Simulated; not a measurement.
**C2H4AlCl (SMILES C=[CH][AlH][Cl]): revPBE/def2-SVP**

What is the electronic atomisation energy of C2H4AlCl at revPBE/def2-SVP? 

The calculation is run with an electronic-structure code.

55 further runs of the same task are left out: 55 set aside as unsound or not needed. Runs told in other sessions of the task aren't counted.

### Step 1. The molecule

C2H4AlCl has 8 atoms, charge 0, and is taken as a singlet. As SMILES, `C=[CH][AlH][Cl]`. The shape is that of a PBE0-D4/def2-TZVP optimisation. This is one conformer, not always the lowest.

Bond lengths: C1–C2 1.335 Å, C2–Al3 1.929 Å, Al3–Cl4 2.104 Å, C1–H5 1.088 Å, C1–H6 1.088 Å, C2–H7 1.090 Å, Al3–H8 1.576 Å. Angles: C1–C2–Al3 121.5°, C2–Al3–Cl4 116.6°, C1–C2–H7 117.1°, Al3–C2–H7 121.4°, C2–C1–H5 121.8°, C2–C1–H6 122.6°, C2–Al3–H8 125.7°, Cl4–Al3–H8 117.6°, H5–C1–H6 115.6°.

### Step 2. A single-point energy at revPBE/def2-SVP

job.yaml

```yaml
crystal:
  periodic: [false, false, false]
  atoms:
    - symbol: C
      position_ang: [-0.360500, 1.303800, -0.310600]
    - symbol: C
      position_ang: [0.455600, 0.478900, 0.350300]
    - symbol: Al
      position_ang: [0.279600, -1.437300, 0.212700]
    - symbol: Cl
      position_ang: [-1.264200, -2.156100, -1.022900]
    - symbol: H
      position_ang: [-1.156200, 0.930300, -0.951000]
    - symbol: H
      position_ang: [-0.276800, 2.387000, -0.246600]
    - symbol: H
      position_ang: [1.226800, 0.936000, 0.970800]
    - symbol: H
      position_ang: [1.187800, -2.499800, 0.941600]
basis:
  gaussian:
    orbitals: def2-SVP
total_charge: 0
hamiltonian:
  xc: {name: revPBE}
accuracy: high
output: {orbitals: {seedname: orbitals}}
```

Started as:

```console
dft run job.yaml --threads 1 --pin off --max-ram 3480MiB --events-out events.jsonl --progress --plain --runs-dir runs
```

The log of the run:

```text
Warning: RAYON_NUM_THREADS=1 ignored (pool sized by the plan → 1); use --threads N
Functional definition: revPBE
  name "revPBE"
  parameter kappa = 1.245
  parameter beta = 0.06672455060314922
  exchange = pbe_x(kappa = kappa, mu = beta*pi^2/3)
  correlation = pbe_c(beta = beta)
1846 factors; integrals over basis functions are off by at most 6.7e-9 eV
mean field evaluation 1: about -21240.5694 eV, gradient 5.0e1 eV
mean field evaluation 2: about -21216.3851 eV, gradient 9.6e1 eV
mean field evaluation 4: about -21247.3822 eV, gradient 1.3e1 eV
mean field evaluation 8: about -21247.8457 eV, gradient 2.6e-1 eV
mean field evaluation 16: about -21247.8459 eV, gradient 1.6e-5 eV
mean field -21247.84588169 eV, -780.8439338449 hartree, gradient 1.3e-8 eV, S^2 0.000000; 0 other end points of the search recorded, 0 dependent functions left out
reference -21247.84588613 eV, -780.8439340082 hartree; 23, 23 occupied and 61, 61 virtual orbitals, 1846 factors
Total energy: -21247.84588613 eV, -780.8439340082 hartree
```

Wall time 9.6 s (1 thread of Arm Neoverse N1, shared host); peak memory 0.21 GiB.

### Step 3. The Al atom

run.yaml

```yaml
crystal:
  periodic: [false, false, false]
  atoms:
    - {symbol: Al, position_ang: [0.000000, 0.000000, 0.000000]}
basis:
  gaussian:
    orbitals: def2-SVP
hamiltonian:
  xc: {name: revPBE}
magnetization:
  spin_polarized: true
  initial_magnetization: 1
accuracy: high
```

Run the same way, it converges to -242.22876 Eh (log not shown).

### Step 4. The C atom at the same level

run.yaml

```yaml
crystal:
  periodic: [false, false, false]
  atoms:
    - symbol: C
      position_ang: [0.000000, 0.000000, 0.000000]
basis:
  gaussian:
    orbitals: def2-SVP
hamiltonian:
  xc: {name: revPBE}
magnetization:
  spin_polarized: true
  initial_magnetization: 2
accuracy: high
```

Run the same way, it converges to -37.80104 Eh (log not shown).

### Step 5. The Cl atom, same level

in.yaml

```yaml
crystal:
  periodic: [false, false, false]
  atoms:
    - {symbol: Cl, position_ang: [0.000000, 0.000000, 0.000000]}
basis:
  gaussian:
    orbitals: def2-SVP
hamiltonian:
  xc: {name: revPBE}
accuracy: high
magnetization:
  spin_polarized: true
  initial_magnetization: 1
```

Run the same way, it converges to -459.90504 Eh (log not shown).

### Step 6. The H atom

in.yaml

```yaml
basis:
  gaussian:
    orbitals: def2-SVP
crystal:
  periodic: [false, false, false]
  atoms:
    - symbol: H
      position_ang: [0.000000, 0.000000, 0.000000]
magnetization:
  spin_polarized: true
  initial_magnetization: 1
hamiltonian:
  xc: {name: revPBE}
accuracy: high
```

Run the same way, it converges to -0.50319 Eh (log not shown).

### Step 7. What came out

Level: revPBE/def2-SVP.

```
                     quantity          value
       molecule: total energy  -780.84393 Eh
        molecule: HOMO energy       -6.86 eV
        molecule: LUMO energy       -2.31 eV
      molecule: HOMO–LUMO gap        4.55 eV
        Al atom: total energy  -242.22876 Eh
                Al atom: ⟨S²⟩          0.753
         C atom: total energy   -37.80104 Eh
                 C atom: ⟨S²⟩          2.002
        Cl atom: total energy  -459.90504 Eh
                Cl atom: ⟨S²⟩          0.752
         H atom: total energy    -0.50319 Eh
                 H atom: ⟨S²⟩          0.750
electronic atomisation energy      29.804 eV
```

In words: Taking the molecule apart into free atoms costs 29.80 eV (687 kcal/mol), before zero-point energy and without spin-orbit coupling.
